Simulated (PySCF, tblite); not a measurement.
# C₆H₈ClFGe: geometry, infrared bands and NMR shifts

What infrared bands and NMR shifts should C₆H₈ClFGe (`C=C1C=[C](F)[GeH2][C@H](Cl)C1`) show?

Programs: tblite 0.8.0 and PySCF 2.14.0, with density-fitted response routines of our own. Each step states its level of theory. These are calculated values for one molecule in the gas phase, unless marked as measured. Atoms are numbered from 0 throughout.

### Step 1. Starting geometry

17 atoms, charge 0, multiplicity 1; geometry from: force field or distance geometry start.

Bonds of the start (Å): C0–C1 1.37, C1–C2 1.44, C2–C3 1.36, C3–F4 1.32, C3–Ge5 1.93, Ge5–C6 1.94, C6–Cl7 1.78, C6–C8 1.47, C8–C1 1.44, C0–H9 1.07, C0–H10 1.05, C2–H11 1.09, Ge5–H12 1.55, Ge5–H13 1.57, C6–H14 1.13, C8–H15 1.11, C8–H16 1.12.

### Step 2. Geometry optimisation with GFN2-xTB

The job: settings as JSON, then the geometry in Å.

```
{"job": {"kind": "relax", "xc": "GFN2-xTB", "basis": "xTB"}, "charge": 0, "multiplicity": 1}
C      2.203800    -0.270100     0.687300
C      1.080100     0.059000    -0.021900
C      0.726900     1.454900    -0.109900
C     -0.565100     1.830800     0.068100
F     -0.922800     3.102500    -0.005300
Ge    -1.775600     0.383100     0.478300
C     -1.119000    -1.063100    -0.642800
Cl    -1.810700    -2.618900    -0.140300
C      0.351000    -1.023500    -0.618700
H      2.454400    -1.312000     0.761600
H      2.812800     0.444100     1.165900
H      1.477800     2.215200    -0.338800
H     -3.256900     0.743500     0.223200
H     -1.568100    -0.052600     1.974800
H     -1.495700    -0.807400    -1.674100
H      0.694700    -1.094200    -1.673200
H      0.705500    -1.979400    -0.144100
```

Command:

```sh
$ OMP_NUM_THREADS=1 python probes_run.py task.json out
```

This one command runs all jobs of the session in turn.

The program printed:

```text
step      E/eV     max force
  0    -763.21379    4.015
  1    -763.51160    3.031
  2    -763.61033    0.794
  3    -763.64411    0.427
  4    -763.66907    0.307
  5    -763.67905    0.319
  6    -763.69727    0.316
  7    -763.70692    0.218
  8    -763.71182    0.194
  9    -763.71625    0.182
 10    -763.72082    0.153
 11    -763.72481    0.150
 12    -763.72741    0.136
 13    -763.72914    0.103
 14    -763.73063    0.091
 15    -763.73208    0.079
 16    -763.73334    0.101
 17    -763.73424    0.085
 18    -763.73492    0.066
 19    -763.73554    0.057
 20    -763.73609    0.049
 21    -763.73648    0.044
 22    -763.73678    0.041
 23    -763.73705    0.042
 24    -763.73729    0.036
 25    -763.73747    0.034
 26    -763.73760    0.025
 27    -763.73773    0.029
 28    -763.73791    0.029
 29    -763.73809    0.035
 30    -763.73823    0.032
 31    -763.73833    0.025
 32    -763.73845    0.028
 33    -763.73858    0.032
 34    -763.73870    0.024
 35    -763.73879    0.022
 36    -763.73888    0.021
 37    -763.73897    0.033
 38    -763.73908    0.033
 39    -763.73916    0.023
 40    -763.73922    0.020
 41    -763.73928    0.021
 42    -763.73934    0.024
 43    -763.73941    0.021
 44    -763.73945    0.015
 45    -763.73949    0.015
 46    -763.73955    0.021
 47    -763.73964    0.032
 48    -763.73977    0.040
 49    -763.73993    0.040
 50    -763.74013    0.037
 51    -763.74041    0.050
 52    -763.74078    0.054
 53    -763.74124    0.063
 54    -763.74175    0.062
 55    -763.74237    0.072
 56    -763.74317    0.087
 57    -763.74419    0.091
 58    -763.74540    0.084
 59    -763.74689    0.122
 60    -763.74932    0.150
 61    -763.74320    0.502
 62    -763.75427    0.217
 63    -763.75952    0.230
 64    -763.74398    0.257
 65    -763.75972    0.244
 66    -763.74764    0.187
 67    -763.73303    0.359
 68    -763.74872    0.165
 69    -763.75817    0.176
 70    -763.76210    0.380
 71    -763.76933    0.254
 72    -763.77322    0.316
 73    -763.77879    0.377
 74    -763.78717    0.436
 75    -763.79745    0.456
 76    -763.81009    0.411
 77    -763.81636    0.495
 78    -763.83812    0.374
 79    -763.84820    0.340
 80    -763.86248    0.287
 81    -763.88990    0.425
 82    -763.90538    0.320
 83    -763.92426    0.315
 84    -763.94540    0.252
 85    -763.95296    0.447
 86    -763.96551    0.406
 87    -763.97589    0.232
 88    -763.99324    0.294
 89    -764.00579    0.276
 90    -764.01583    0.261
 91    -764.02678    0.291
 92    -764.03627    0.203
 93    -764.04117    0.233
 94    -764.04531    0.166
 95    -764.04902    0.121
 96    -764.05262    0.170
 97    -764.05598    0.194
 98    -764.05928    0.140
 99    -764.06239    0.109
100    -764.06418    0.099
101    -764.06579    0.089
102    -764.06718    0.079
103    -764.06836    0.090
104    -764.06942    0.074
105    -764.07029    0.065
106    -764.07086    0.057
107    -764.07125    0.062
108    -764.07162    0.048
109    -764.07196    0.044
110    -764.07223    0.036
111    -764.07244    0.031
112    -764.07261    0.026
113    -764.07276    0.026
114    -764.07289    0.023
115    -764.07304    0.026
116    -764.07319    0.029
117    -764.07333    0.030
118    -764.07347    0.027
119    -764.07362    0.026
120    -764.07380    0.031
121    -764.07398    0.030
122    -764.07413    0.025
123    -764.07424    0.030
124    -764.07437    0.029
125    -764.07451    0.026
126    -764.07467    0.022
127    -764.07479    0.023
128    -764.07489    0.025
129    -764.07501    0.026
130    -764.07515    0.034
131    -764.07535    0.036
132    -764.07557    0.029
133    -764.07580    0.026
134    -764.07604    0.028
135    -764.07625    0.025
136    -764.07640    0.021
137    -764.07650    0.020
138    -764.07657    0.018
139    -764.07664    0.018
140    -764.07671    0.019
141    -764.07677    0.017
142    -764.07682    0.016
143    -764.07686    0.012
144    -764.07690    0.016
145    -764.07694    0.018
146    -764.07698    0.016
147    -764.07700    0.008
```

Step by step: (not every step is listed)

| step | energy from step 0 (eV) | largest force (eV/Å) |
| --- | --- | --- |
| 0 | 0.0000 | 4.0148 |
| 1 | -0.2978 | 3.0311 |
| 2 | -0.3965 | 0.7939 |
| 3 | -0.4303 | 0.4270 |
| 4 | -0.4553 | 0.3074 |
| 5 | -0.4653 | 0.3188 |
| 6 | -0.4835 | 0.3158 |
| 7 | -0.4931 | 0.2181 |
| 8 | -0.4980 | 0.1939 |
| 21 | -0.5227 | 0.0436 |
| 34 | -0.5249 | 0.0237 |
| 47 | -0.5258 | 0.0316 |
| 60 | -0.5355 | 0.1498 |
| 73 | -0.5650 | 0.3766 |
| 86 | -0.7517 | 0.4056 |
| 99 | -0.8486 | 0.1089 |
| 112 | -0.8588 | 0.0259 |
| 125 | -0.8607 | 0.0259 |
| 138 | -0.8628 | 0.0181 |
| 142 | -0.8630 | 0.0161 |
| 143 | -0.8631 | 0.0121 |
| 144 | -0.8631 | 0.0155 |
| 145 | -0.8632 | 0.0178 |
| 146 | -0.8632 | 0.0162 |
| 147 | -0.8632 | 0.0084 |

Close pairs (by a distance rule), those that changed most:

| bond | before (Å) | after (Å) | change (Å) |
| --- | --- | --- | --- |
| Ge5–H13 | 1.572 | 1.496 | -0.077 |
| C1–C8 | 1.435 | 1.508 | +0.073 |
| C6–C8 | 1.471 | 1.522 | +0.052 |
| Ge5–C6 | 1.944 | 1.985 | +0.041 |
| C6–H14 | 1.127 | 1.089 | -0.039 |
| Ge5–H12 | 1.546 | 1.508 | -0.038 |
| C3–F4 | 1.323 | 1.360 | +0.036 |
| C0–C1 | 1.369 | 1.333 | -0.036 |

The next job starts from the end point, and lists it.

### Step 3. Infrared spectrum with GFN2-xTB

The job: settings as JSON, then the geometry in Å.

```
{"job": {"kind": "ir", "xc": "GFN2-xTB", "basis": "xTB"}, "charge": 0, "multiplicity": 1}
C      2.425676    -0.392729     0.254924
C      1.181913    -0.015823    -0.041693
C      0.704020     1.289021     0.384891
C     -0.577009     1.657149     0.401487
F     -0.889750     2.914024     0.814728
Ge    -2.082612     0.498758    -0.008029
C     -1.065284    -1.195555    -0.198369
Cl    -0.821975    -1.788907     1.470034
C      0.282277    -0.916431    -0.849537
H      2.813230    -1.354115    -0.034899
H      3.091698     0.241777     0.814037
H      1.459272     1.986112     0.727422
H     -2.775040     0.917863    -1.280074
H     -3.063856     0.460720     1.120292
H     -1.578345    -1.995514    -0.729419
H      0.081887    -0.438467    -1.817337
H      0.806902    -1.855852    -1.038366
```

The program printed:

```text
mode    cm-1     km/mol
  1      45.4      0.89
  2      84.9      0.46
  3     144.9      1.07
  4     170.4      0.84
  5     219.2      7.20
  6     261.5      5.78
  7     275.1      5.85
  8     307.1      3.48
  9     384.8      3.12
 10     410.4      2.49
 11     454.4     43.01
 12     514.1     12.56
 13     548.3     17.42
 14     565.6     15.12
 15     598.0      7.92
 16     632.0    138.66
 17     660.0     64.20
 18     691.3     22.39
 19     699.2     17.56
 20     809.2    162.08
 21     868.1      7.56
 22     878.8     29.34
 23     894.7     16.44
 24     953.6      2.67
 25     977.5      2.55
 26    1055.6      0.72
 27    1080.0    173.56
 28    1123.3      5.01
 29    1183.4      6.56
 30    1189.2      0.41
 31    1254.1      6.14
 32    1307.3      3.98
 33    1322.1      2.91
 34    1416.4      1.15
 35    1456.3      7.48
 36    1632.9     26.53
 37    1664.7      3.21
 38    1940.5    333.71
 39    2045.8    336.10
 40    2899.6     26.98
 41    2958.1      9.35
 42    2973.0     28.39
 43    3048.0     24.18
 44    3110.3      8.73
 45    3137.3     27.56
```

The strongest bands and the atoms that carry them (share of the mass-weighted mode):

| cm⁻¹ | km/mol | atoms |
| --- | --- | --- |
| 454 | 43.0 | H12 40 %, H13 27 %, C3 10 % |
| 632 | 138.7 | H12 45 %, H13 14 % |
| 660 | 64.2 | C6 31 %, C1 16 % |
| 809 | 162.1 | H13 51 %, H12 47 % |
| 879 | 29.3 | H11 55 %, C2 20 % |
| 1080 | 173.6 | C3 59 %, F4 28 % |
| 1940 | 333.7 | H12 91 % |
| 2046 | 336.1 | H13 91 % |

### Step 4. Shielding tensors: PBE0/pcSseg-1

Same as in step 3 but for these lines:

```diff
@@ -1,2 +1,2 @@
-{"job": {"kind": "ir", "xc": "GFN2-xTB", "basis": "xTB"}, "charge": 0, "multiplicity": 1}
+{"job": {"kind": "nmr", "xc": "PBE0", "basis": "pcSseg-1"}, "charge": 0, "multiplicity": 1}
 C      2.425676    -0.392729     0.254924
```

Method: GIAO PBE0/pcSseg-1 NMR shielding, non-relativistic, gas phase.

The program printed:

```text
coarse grid: 69888 points
cycle   1  E = -2869.2914853095  dE =  6.025e-01  |g| = 9.799e-01  |ddm| = 4.080e+00
cycle   2  E = -2869.2199620304  dE =  7.152e-02  |g| = 1.112e+00  |ddm| = 1.345e+00
cycle   3  E = -2869.3785767757  dE = -1.586e-01  |g| = 2.030e-01  |ddm| = 9.532e-01
cycle   4  E = -2869.3873716498  dE = -8.795e-03  |g| = 8.962e-02  |ddm| = 2.652e-01
cycle   5  E = -2869.3891384602  dE = -1.767e-03  |g| = 1.548e-02  |ddm| = 8.145e-02
cycle   6  E = -2869.3891794075  dE = -4.095e-05  |g| = 5.819e-03  |ddm| = 1.585e-02
cycle   7  E = -2869.3891862751  dE = -6.868e-06  |g| = 1.062e-03  |ddm| = 6.180e-03
final grid: 146616 points
cycle   8  E = -2869.3891491326  dE = -1.041e-07  |g| = 1.200e-03  |ddm| = 4.060e-03
cycle   9  E = -2869.3891489667  dE =  1.659e-07  |g| = 1.606e-03  |ddm| = 2.536e-03
cycle  10  E = -2869.3891493617  dE = -3.950e-07  |g| = 2.024e-04  |ddm| = 1.387e-03
cycle  11  E = -2869.3891493713  dE = -9.523e-09  |g| = 5.211e-05  |ddm| = 2.099e-04
cycle  12  E = -2869.3891493719  dE = -6.239e-10  |g| = 1.056e-05  |ddm| = 6.099e-05
converged SCF energy = -2869.3891493719

GIAO shielding tensors (ppm)
atom      isotropic    diamagn.    paramagn.     s11        s22        s33       span
  0 C       57.637     250.014    -192.377    -45.917     75.212    143.616    189.533
  1 C       40.657     259.756    -219.099    -76.529     37.764    160.737    237.266
  2 C       52.156     250.805    -198.650    -52.574     75.426    133.614    186.188
  3 C       13.505     254.861    -241.356    -71.488     45.824     66.180    137.668
  4 F      273.002     476.413    -203.411    166.069    277.823    375.113    209.044
  5 Ge    1501.455    2753.523   -1252.067   1387.286   1549.715   1567.365    180.079
  6 C      140.086     249.867    -109.782    114.345    135.505    170.407     56.062
  7 Cl     837.170    1147.390    -310.219    669.596    787.054   1054.862    385.266
  8 C      143.109     245.390    -102.281    133.654    146.644    149.028     15.373
  9 H       26.207      30.378      -4.170     22.352     24.916     31.355      9.003
 10 H       26.223      30.177      -3.954     22.936     24.868     30.864      7.928
 11 H       24.678      30.852      -6.175     22.389     23.483     28.162      5.773
 12 H       26.994      27.942      -0.948     20.625     21.165     39.192     18.567
 13 H       27.488      28.010      -0.521     20.798     22.667     39.001     18.202
 14 H       27.793      30.528      -2.735     23.321     25.947     34.110     10.789
 15 H       28.955      30.043      -1.088     24.916     27.065     34.884      9.968
 16 H       28.883      31.152      -2.270     24.135     27.867     34.646     10.511
```

Wall time 94 s (1 thread of Arm Neoverse N1, shared host); peak memory 1.1 GiB.

Shifts follow as δ = σ(reference) − σ, with reference shieldings (ppm) from runs at the same level and on the same kind of geometry: 1H TMS 31.72, 13C TMS 186.9, 19F CFCl3 170.9, 73Ge GeMe4 1331, 35Cl HCl 950. The references are single molecules in the gas phase, so shifts against H2O, NH3, PH3, H3PO4 or CFCl3 are not on the usual liquid scales and can be off by tens of ppm.

| atoms | environment | σ (ppm) | δ (ppm) |
| --- | --- | --- | --- |
| C3 | fully substituted alkene carbon | 13.5 | 173.4 |
| C1 | fully substituted alkene carbon | 40.7 | 146.3 |
| C2 | alkene CH | 52.2 | 134.8 |
| C0 | terminal =CH2 carbon | 57.6 | 129.3 |
| C6 | sp3 CH bonded to Cl and Ge | 140.1 | 46.8 |
| C8 | allylic sp3 CH2 | 143.1 | 43.8 |
| H11 | hydrogen on an alkene CH | 24.68 | 7.04 |
| H9 | hydrogen on a terminal =CH2 carbon | 26.21 | 5.51 |
| H10 | hydrogen on a terminal =CH2 carbon | 26.22 | 5.49 |
| H12 | hydrogen on a germanium bonded to 2 C, in a 6-membered ring | 26.99 | 4.72 |
| H13 | hydrogen on a germanium bonded to 2 C, in a 6-membered ring | 27.49 | 4.23 |
| H14 | hydrogen on an sp3 CH bonded to Cl and Ge | 27.79 | 3.92 |
| H16 | hydrogen on an allylic sp3 CH2 | 28.88 | 2.83 |
| H15 | hydrogen on an allylic sp3 CH2 | 28.95 | 2.76 |
| F4 | vinylic fluorine | 273.0 | -102.1 |
| Ge5 | germanium bonded to 2 C, 2 H, in a 6-membered ring | 1501 | -170 |
| Cl7 | chlorine bonded to C | 837 | 113 |

The run also stored atomic charges by several schemes (e):

| atoms | Mulliken | IAO | Hirshfeld | ESP fit |
| --- | --- | --- | --- | --- |
| C0 | -0.04 | -0.31 | -0.10 | -0.48 |
| C1 | -0.39 | 0.02 | 0.00 | 0.14 |
| C2 | -0.05 | -0.19 | -0.07 | -0.26 |
| C3 | 0.03 | 0.04 | -0.01 | 0.10 |
| F4 | -0.29 | -0.27 | -0.10 | -0.17 |
| Ge5 | 0.54 | 0.63 | 0.32 | 0.35 |
| C6 | -0.49 | -0.33 | -0.07 | -0.28 |
| Cl7 | -0.10 | -0.10 | -0.06 | -0.11 |
| C8 | -0.04 | -0.26 | -0.08 | -0.22 |

Mayer bond orders: C0–C1 1.93, C1–C2 1.06, C2–C3 1.74, C3–F4 0.85, C3–Ge5 0.85, Ge5–C6 0.83, C6–Cl7 0.97, C6–C8 0.99, C8–C1 1.01.

Ring of atoms C1, C2, C3, Ge5, C6, C8: NICS(0) -1.9, NICS(1) -2.5, NICS(1)zz 1.6 ppm (means of both faces).

### Step 5. Summary of results

```
                                 quantity                                               value
strongest single infrared mode (GFN2-xTB)                               2046 cm⁻¹, 336 km/mol
             zero-point energy (GFN2-xTB)                                       72.7 kcal/mol
   13C shifts against TMS (PBE0/pcSseg-1)          173.4, 146.3, 134.8, 129.3, 46.8, 43.8 ppm
    1H shifts against TMS (PBE0/pcSseg-1)  7.04, 5.51, 5.49, 4.72, 4.23, 3.92, 2.83, 2.76 ppm
 19F shifts against CFCl3 (PBE0/pcSseg-1)                                          -102.1 ppm
73Ge shifts against GeMe4 (PBE0/pcSseg-1)                                            -170 ppm
  35Cl shifts against HCl (PBE0/pcSseg-1)                                             113 ppm
```

**Reading.** Over 147 steps the energy fell by 0.863 eV; of the close pairs, Ge5–H13 changed most, 1.572 to 1.496 Å. All 45 modes are real, so the xTB geometry is a minimum. The strongest single mode, at 2046 cm⁻¹, moves mainly H13. Unscaled tight-binding wavenumbers are off by several per cent, some by more. Its intensities can rank the bands wrongly. The most deshielded hydrogen is H11 (hydrogen on an alkene CH), at 7.04 ppm: olefinic region. At PBE0/pcSseg-1: The widest tensor belongs to Cl7: span 385 ppm, with a paramagnetic part of -310 ppm. Spin-orbit coupling is left out, which matters for shieldings and couplings at and beside the heavy atoms.
